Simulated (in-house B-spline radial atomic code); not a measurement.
# Mt²²⁺: excited configurations

Wanted: excitation energies of Mt²²⁺ as differences of total energies (ΔSCF).

Program: in-house B-spline radial atomic code version 1. Level of theory: Dirac-Hartree-Fock, average of configuration, Fermi nucleus, basis-set limit. These are calculated values, not measurements, unless marked.

## Step 1: The atom as given

```
element       : meitnerium (Z = 109)
charge        : +22
electrons     : 87
configuration : [Xe] 4f14 5d10 5f7 6s2
Hamiltonian   : Dirac-Coulomb
nucleus       : Fermi, rms radius 6.020 fm
```

The outer shells:

[Xe] 4f14 5d10 5f7 6s2
```
[Xe] core
4f [↑↓][↑↓][↑↓][↑↓][↑↓][↑↓][↑↓]
5d [↑↓][↑↓][↑↓][↑↓][↑↓]
5f [↑ ][↑ ][↑ ][↑ ][↑ ][↑ ][↑ ]
6s [↑↓]
```

The boxes only draw the lowest term's filling; these runs average over all states of the configuration.

The configuration is taken from the isoelectronic series.

Settings of the run:

```ini
Z = 109
electrons = 87.0
configuration = [Xe] 4f14 5d10 5f7 6s2
hamiltonian = dirac
method = hf
spin_polarised = False
nucleus = fermi
rms_radius = 6.019619753085271
mass_number = 277
atomic_mass = 277.153525
speed_of_light = 137.035999084
```

This reference run was done before. Its total energy is -43752.254707 hartree, and its levels are (the highest eight at most):

```tsv
orbital	occupation	energy (eV)	<r> (bohr)
5s1/2	2	-1212.70	0.4763
5p1/2	2	-1104.49	0.4853
5p3/2	4	-919.16	0.5588
5d3/2	4	-756.61	0.5845
5d5/2	6	-728.23	0.6060
6s1/2	2	-553.97	0.8793
5f5/2	3	-537.83	0.6615
5f7/2	4	-531.60	0.6719
```

## Step 2: Configuration [Xe] 4f14 5d10 5f6 6s2 6g1

Settings: those of step 1 with these lines changed.

```diff
@@ -2,3 +2,3 @@
 electrons = 87.0
-configuration = [Xe] 4f14 5d10 5f7 6s2
+configuration = [Xe] 4f14 5d10 5f6 6s2 6g1
 hamiltonian = dirac
```

The program writes no log. Results of the run, from its result record (rounded, main fields):

```text
status: converged
scf [iteration, energy, orbital gradient]:
  - [1, -43673.675939, 3.71]
  - [2, -43733.7717782, 0.848]
  - [3, -43740.6103798, 0.285]
  - [4, -43741.2370414, 0.101]
  - [5, -43741.3017609, 0.0293]
  - [6, -43741.3105433, 0.00616]
  - [7, -43741.3107057, 9.95e-05]
  - [8, -43741.3107058, 7.32e-06]
  - [9, -43741.3107058, 2.18e-07]
energy [hartree]: {"total": -43741.3107058, "kinetic": 60609.3884989, "nuclear": -117731.481612, "coulomb": 13996.4324287, "exact_exchange": -615.650021012}
breit [hartree]: {"gaunt": 79.54425, "retardation": -8.116387, "frequency_dependence": -2.25603}
qed [hartree]: {"self_energy": 74.97686, "uehling": -25.34956, "wichmann_kroll": 1.57605}
recoil [hartree]: 0.04349631
total_with_corrections [hartree]: -43620.8920253
orbitals [hartree, bohr; first row names the columns]:
  - ["name", "occ", "eps", "<r>"]
  - ["1s1/2", 2.0, -6591.0342, 0.010342]
  - ["2s1/2", 2.0, -1345.5916, 0.042439]
  - ["2p1/2", 2.0, -1306.9924, 0.033254]
  - ["2p3/2", 4.0, -965.14662, 0.04607]
  - ["3s1/2", 2.0, -376.05276, 0.11199]
  - ["3p1/2", 2.0, -357.86856, 0.10392]
  - ["3p3/2", 4.0, -275.10035, 0.12666]
  - ["3d3/2", 4.0, -247.26919, 0.10826]
  - ["3d5/2", 6.0, -232.72319, 0.11455]
  - ["4s1/2", 2.0, -121.53657, 0.24029]
  - ["4p1/2", 2.0, -112.77094, 0.23624]
  - ["4p3/2", 4.0, -89.136305, 0.27699]
  - ["4d3/2", 4.0, -75.579597, 0.26872]
  - ["4d5/2", 6.0, -71.623463, 0.27986]
  - ["5s1/2", 2.0, -45.135912, 0.47556]
  - ["5p1/2", 2.0, -41.15052, 0.48441]
  - ["5p3/2", 4.0, -34.303945, 0.55721]
  - ["4f5/2", 6.0, -53.831017, 0.25973]
  - ["4f7/2", 8.0, -52.692423, 0.26491]
  - ["5d3/2", 4.0, -28.301922, 0.58218]
  - ["5d5/2", 6.0, -27.249462, 0.60331]
  - ["5f5/2", 2.5714, -20.255057, 0.65592]
  - ["5f7/2", 3.4286, -20.021846, 0.66601]
  - ["6s1/2", 2.0, -20.719835, 0.87288]
  - ["6g7/2", 0.44444, -8.644748, 1.5245]
  - ["6g9/2", 0.55556, -8.6307607, 1.5283]
sum_r [bohr^k]: {"-1": 1080.777, "1": 28.24767, "2": 16.64036}
energy_minus_base [hartree]: 10.9440013
energy_minus_base_with_corrections [hartree]: 10.9452486
```

It took 2.4 s on 1 thread, shared host.

energy_minus_base is the energy less that of the reference run.

## Step 3: Configuration [Xe] 4f14 5d9 5f8 6s2

Settings: those of step 2 with these lines changed.

```diff
@@ -2,3 +2,3 @@
 electrons = 87.0
-configuration = [Xe] 4f14 5d10 5f6 6s2 6g1
+configuration = [Xe] 4f14 5d9 5f8 6s2
 hamiltonian = dirac
```

Results of the run:

```text
status: converged
scf [iteration, energy, orbital gradient]:
  - [1, -43676.7043739, 3.71]
  - [2, -43736.0924524, 0.984]
  - [3, -43743.9858715, 0.286]
  - [4, -43744.6736088, 0.0957]
  - [5, -43744.7393609, 0.0317]
  - [6, -43744.7492523, 0.0063]
  - [7, -43744.7494237, 0.000107]
  - [8, -43744.7494237, 7.11e-06]
  - [9, -43744.7494237, 2.3e-07]
energy [hartree]: {"total": -43744.7494237, "kinetic": 60610.6623164, "nuclear": -117780.60706, "coulomb": 14041.0831423, "exact_exchange": -615.887821977}
breit [hartree]: {"gaunt": 79.51938, "retardation": -8.112657, "frequency_dependence": -2.255438}
qed [hartree]: {"self_energy": 74.97313, "uehling": -25.34909, "wichmann_kroll": 1.576022}
recoil [hartree]: 0.04349048
total_with_corrections [hartree]: -43624.354588
orbitals [hartree, bohr; first row names the columns]:
  - ["name", "occ", "eps", "<r>"]
  - ["1s1/2", 2.0, -6590.5785, 0.010342]
  - ["2s1/2", 2.0, -1345.0906, 0.042438]
  - ["2p1/2", 2.0, -1306.5056, 0.033252]
  - ["2p3/2", 4.0, -964.6369, 0.046068]
  - ["3s1/2", 2.0, -375.46746, 0.11198]
  - ["3p1/2", 2.0, -357.29017, 0.10392]
  - ["3p3/2", 4.0, -274.51761, 0.12666]
  - ["3d3/2", 4.0, -246.69294, 0.10827]
  - ["3d5/2", 6.0, -232.14344, 0.11455]
  - ["4s1/2", 2.0, -120.98377, 0.24034]
  - ["4p1/2", 2.0, -112.21594, 0.23631]
  - ["4p3/2", 4.0, -88.598421, 0.27706]
  - ["4d3/2", 4.0, -75.032417, 0.26913]
  - ["4d5/2", 6.0, -71.079573, 0.28032]
  - ["5s1/2", 2.0, -44.617162, 0.47593]
  - ["5p1/2", 2.0, -40.625351, 0.48489]
  - ["5p3/2", 4.0, -33.799133, 0.55837]
  - ["4f5/2", 6.0, -53.292154, 0.25983]
  - ["4f7/2", 8.0, -52.155214, 0.26502]
  - ["5d3/2", 3.6, -27.887854, 0.58369]
  - ["5d5/2", 5.4, -26.844608, 0.60499]
  - ["5f5/2", 3.4286, -19.786892, 0.66074]
  - ["5f7/2", 4.5714, -19.556475, 0.67106]
  - ["6s1/2", 2.0, -20.381828, 0.87857]
sum_r [bohr^k]: {"-1": 1081.228, "1": 27.52786, "2": 14.68632}
energy_minus_base [hartree]: 7.50528332
energy_minus_base_with_corrections [hartree]: 7.48268593
```

Wall time 1.9 s (1 thread, shared host).

## Step 4: [Xe] 4f14 5d10 5f6 6s2 8s1

Settings: those of step 3 with these lines changed.

```diff
@@ -2,3 +2,3 @@
 electrons = 87.0
-configuration = [Xe] 4f14 5d9 5f8 6s2
+configuration = [Xe] 4f14 5d10 5f6 6s2 8s1
 hamiltonian = dirac
```

Results of the run:

```text
status: converged
scf [iteration, energy, orbital gradient]:
  - [1, -43673.8070176, 3.76]
  - [2, -43733.4378108, 0.893]
  - [3, -43740.2017638, 0.299]
  - [4, -43740.8245453, 0.104]
  - [5, -43740.8879873, 0.0287]
  - [6, -43740.8967945, 0.00608]
  - [7, -43740.8969545, 4.96e-05]
  - [8, -43740.8969545, 3.59e-06]
  - [9, -43740.8969545, 9.55e-08]
energy [hartree]: {"total": -43740.8969545, "kinetic": 60611.4437975, "nuclear": -117715.554343, "coulomb": 13978.8192293, "exact_exchange": -615.605638606}
breit [hartree]: {"gaunt": 79.55361, "retardation": -8.11756, "frequency_dependence": -2.255922}
qed [hartree]: {"self_energy": 74.98507, "uehling": -25.35253, "wichmann_kroll": 1.576218}
recoil [hartree]: 0.04349925
total_with_corrections [hartree]: -43620.4645686
orbitals [hartree, bohr; first row names the columns]:
  - ["name", "occ", "eps", "<r>"]
  - ["1s1/2", 2.0, -6591.2049, 0.010342]
  - ["2s1/2", 2.0, -1345.7782, 0.042439]
  - ["2p1/2", 2.0, -1307.1739, 0.033254]
  - ["2p3/2", 4.0, -965.33286, 0.046071]
  - ["3s1/2", 2.0, -376.25688, 0.11199]
  - ["3p1/2", 2.0, -358.06894, 0.10392]
  - ["3p3/2", 4.0, -275.30544, 0.12666]
  - ["3d3/2", 4.0, -247.47033, 0.10827]
  - ["3d5/2", 6.0, -232.92566, 0.11455]
  - ["4s1/2", 2.0, -121.7599, 0.24029]
  - ["4p1/2", 2.0, -112.99107, 0.23625]
  - ["4p3/2", 4.0, -89.358256, 0.27699]
  - ["4d3/2", 4.0, -75.799484, 0.26872]
  - ["4d5/2", 6.0, -71.843679, 0.27986]
  - ["5s1/2", 2.0, -45.351384, 0.47533]
  - ["5p1/2", 2.0, -41.361036, 0.48421]
  - ["5p3/2", 4.0, -34.50584, 0.55688]
  - ["4f5/2", 6.0, -54.048593, 0.25972]
  - ["4f7/2", 8.0, -52.910264, 0.2649]
  - ["5d3/2", 4.0, -28.498688, 0.5817]
  - ["5d5/2", 6.0, -27.443973, 0.60277]
  - ["5f5/2", 2.5714, -20.442125, 0.6549]
  - ["5f7/2", 3.4286, -20.207907, 0.66495]
  - ["6s1/2", 2.0, -20.891761, 0.87119]
  - ["8s1/2", 1.0, -8.2203939, 2.1238]
sum_r [bohr^k]: {"-1": 1080.631, "1": 28.82779, "2": 18.93817}
energy_minus_base [hartree]: 11.3577525
energy_minus_base_with_corrections [hartree]: 11.3727053
```

It took 2 s on 1 thread, shared host.

## Step 5: Configuration [Xe] 4f13 5d10 5f7 6s2 10s1

Settings: those of step 4 with these lines changed.

```diff
@@ -2,3 +2,3 @@
 electrons = 87.0
-configuration = [Xe] 4f14 5d10 5f6 6s2 8s1
+configuration = [Xe] 4f13 5d10 5f7 6s2 10s1
 hamiltonian = dirac
```

Results of the run:

```text
status: converged
scf [iteration, energy, orbital gradient]:
  - [1, -43627.9295632, 3.88]
  - [2, -43695.3006859, 0.958]
  - [3, -43703.7803539, 0.318]
  - [4, -43704.5631513, 0.109]
  - [5, -43704.6395996, 0.0328]
  - [6, -43704.6511283, 0.00509]
  - [7, -43704.6512413, 6.99e-05]
  - [8, -43704.6512414, 2.9e-06]
  - [9, -43704.6512414, 1.38e-07]
energy [hartree]: {"total": -43704.6512413, "kinetic": 60579.1301673, "nuclear": -117549.046792, "coulomb": 13876.7373833, "exact_exchange": -611.472000033}
breit [hartree]: {"gaunt": 79.53536, "retardation": -8.117629, "frequency_dependence": -2.257494}
qed [hartree]: {"self_energy": 74.99326, "uehling": -25.35409, "wichmann_kroll": 1.576323}
recoil [hartree]: 0.04350413
total_with_corrections [hartree]: -43584.2320035
orbitals [hartree, bohr; first row names the columns]:
  - ["name", "occ", "eps", "<r>"]
  - ["1s1/2", 2.0, -6592.7536, 0.010342]
  - ["2s1/2", 2.0, -1347.391, 0.042441]
  - ["2p1/2", 2.0, -1308.7707, 0.033255]
  - ["2p3/2", 4.0, -966.95452, 0.046072]
  - ["3s1/2", 2.0, -377.92246, 0.11198]
  - ["3p1/2", 2.0, -359.73182, 0.10391]
  - ["3p3/2", 4.0, -276.94779, 0.12663]
  - ["3d3/2", 4.0, -249.11677, 0.10823]
  - ["3d5/2", 6.0, -234.57034, 0.11451]
  - ["4s1/2", 2.0, -123.08753, 0.23981]
  - ["4p1/2", 2.0, -114.32076, 0.23572]
  - ["4p3/2", 4.0, -90.542632, 0.27614]
  - ["4d3/2", 4.0, -76.986328, 0.26769]
  - ["4d5/2", 6.0, -72.995199, 0.2787]
  - ["5s1/2", 2.0, -46.033473, 0.47279]
  - ["5p1/2", 2.0, -42.035805, 0.48127]
  - ["5p3/2", 4.0, -35.069417, 0.55326]
  - ["4f5/2", 5.5714, -55.363148, 0.25787]
  - ["4f7/2", 7.4286, -54.210598, 0.26296]
  - ["5d3/2", 4.0, -29.050066, 0.57695]
  - ["5d5/2", 6.0, -27.972507, 0.59781]
  - ["5f5/2", 3.0, -20.899022, 0.64717]
  - ["5f7/2", 4.0, -20.656146, 0.65718]
  - ["6s1/2", 2.0, -21.215258, 0.86662]
  - ["10s1/2", 1.0, -4.4819838, 3.8669]
sum_r [bohr^k]: {"-1": 1079.104, "1": 30.78953, "2": 30.74287}
energy_minus_base [hartree]: 47.6034657
energy_minus_base_with_corrections [hartree]: 47.6052704
```

It took 3.5 s on 1 thread, shared host.

## Step 6: Run with [Xe] 4f14 5d10 5f6 6s2 8p1

Settings: those of step 5 with these lines changed.

```diff
@@ -2,3 +2,3 @@
 electrons = 87.0
-configuration = [Xe] 4f13 5d10 5f7 6s2 10s1
+configuration = [Xe] 4f14 5d10 5f6 6s2 8p1
 hamiltonian = dirac
```

Results of the run:

```text
status: converged
scf [iteration, energy, orbital gradient]:
  - [1, -43672.942148, 3.71]
  - [2, -43732.6001683, 0.888]
  - [3, -43739.3973175, 0.286]
  - [4, -43740.0216274, 0.0986]
  - [5, -43740.0853011, 0.0301]
  - [6, -43740.0941061, 0.00618]
  - [7, -43740.0942726, 0.000106]
  - [8, -43740.0942726, 7.05e-06]
  - [9, -43740.0942726, 2.1e-07]
energy [hartree]: {"total": -43740.0942727, "kinetic": 60609.3245349, "nuclear": -117709.344333, "coulomb": 13975.5136434, "exact_exchange": -615.588117792}
breit [hartree]: {"gaunt": 79.55408, "retardation": -8.117755, "frequency_dependence": -2.25647}
qed [hartree]: {"self_energy": 74.97881, "uehling": -25.34995, "wichmann_kroll": 1.576079}
recoil [hartree]: 0.04349478
total_with_corrections [hartree]: -43619.6659862
orbitals [hartree, bohr; first row names the columns]:
  - ["name", "occ", "eps", "<r>"]
  - ["1s1/2", 2.0, -6591.2433, 0.010342]
  - ["2s1/2", 2.0, -1345.8149, 0.042439]
  - ["2p1/2", 2.0, -1307.2129, 0.033254]
  - ["2p3/2", 4.0, -965.37162, 0.046071]
  - ["3s1/2", 2.0, -376.29415, 0.11199]
  - ["3p1/2", 2.0, -358.10845, 0.10392]
  - ["3p3/2", 4.0, -275.34487, 0.12666]
  - ["3d3/2", 4.0, -247.50942, 0.10827]
  - ["3d5/2", 6.0, -232.96478, 0.11455]
  - ["4s1/2", 2.0, -121.79695, 0.24029]
  - ["4p1/2", 2.0, -113.03067, 0.23625]
  - ["4p3/2", 4.0, -89.397547, 0.27698]
  - ["4d3/2", 4.0, -75.83851, 0.26872]
  - ["4d5/2", 6.0, -71.882633, 0.27985]
  - ["5s1/2", 2.0, -45.387016, 0.47536]
  - ["5p1/2", 2.0, -41.399784, 0.48417]
  - ["5p3/2", 4.0, -34.543683, 0.55683]
  - ["4f5/2", 6.0, -54.087648, 0.25972]
  - ["4f7/2", 8.0, -52.949287, 0.2649]
  - ["5d3/2", 4.0, -28.536088, 0.58167]
  - ["5d5/2", 6.0, -27.481085, 0.60273]
  - ["5f5/2", 2.5714, -20.479024, 0.65482]
  - ["5f7/2", 3.4286, -20.244677, 0.66487]
  - ["6s1/2", 2.0, -20.923089, 0.87132]
  - ["8p1/2", 0.33333, -7.7830339, 2.2019]
  - ["8p3/2", 0.66667, -7.2349077, 2.3698]
sum_r [bohr^k]: {"-1": 1080.574, "1": 29.01706, "2": 19.89091}
energy_minus_base [hartree]: 12.1604344
energy_minus_base_with_corrections [hartree]: 12.1712877
```

It took 2.1 s on 1 thread, shared host.

## Step 7: Energies above the reference

| net move | configuration | energy above the reference (eV) | with Breit, QED, recoil (eV) | largest <r> (bohr) |
| --- | --- | --- | --- | --- |
| 5d → 5f | [Xe] 4f14 5d9 5f8 6s2 | 204.23 | 203.61 | 0.879 |
| 5f → 6g | [Xe] 4f14 5d10 5f6 6s2 6g1 | 297.80 | 297.84 | 1.53 |
| 5f → 8s | [Xe] 4f14 5d10 5f6 6s2 8s1 | 309.06 | 309.47 | 2.12 |
| 5f → 8p | [Xe] 4f14 5d10 5f6 6s2 8p1 | 330.90 | 331.20 | 2.37 |
| 4f → 10s | [Xe] 4f13 5d10 5f7 6s2 10s1 | 1295.36 | 1295.41 | 3.87 |

Quantum defects of the promoted electron, δ = n − ζ/√(−2ε) with ζ = 23 and ε its orbital energy in hartree:

| promotion | δ |
| --- | --- |
| 5f → 8s | 2.328 |
| 5f → 8p | 2.029 |
| 4f → 10s | 2.318 |

The energies run from 204.23 eV (5d → 5f) to 1295.36 eV (4f → 10s). 1 of them lies above the ionisation threshold that Koopmans' theorem gives (531.60 eV), where such states can decay by emitting an electron. The defect is largest for 8s (2.33) and least for 8p (2.03): low angular momentum penetrates the core, high angular momentum stays outside it. Two partly filled shells share a symmetry and can mix in the average, which may lower the energy, for: 4f → 10s. These are averages over configurations, without correlation, not spectroscopic levels.
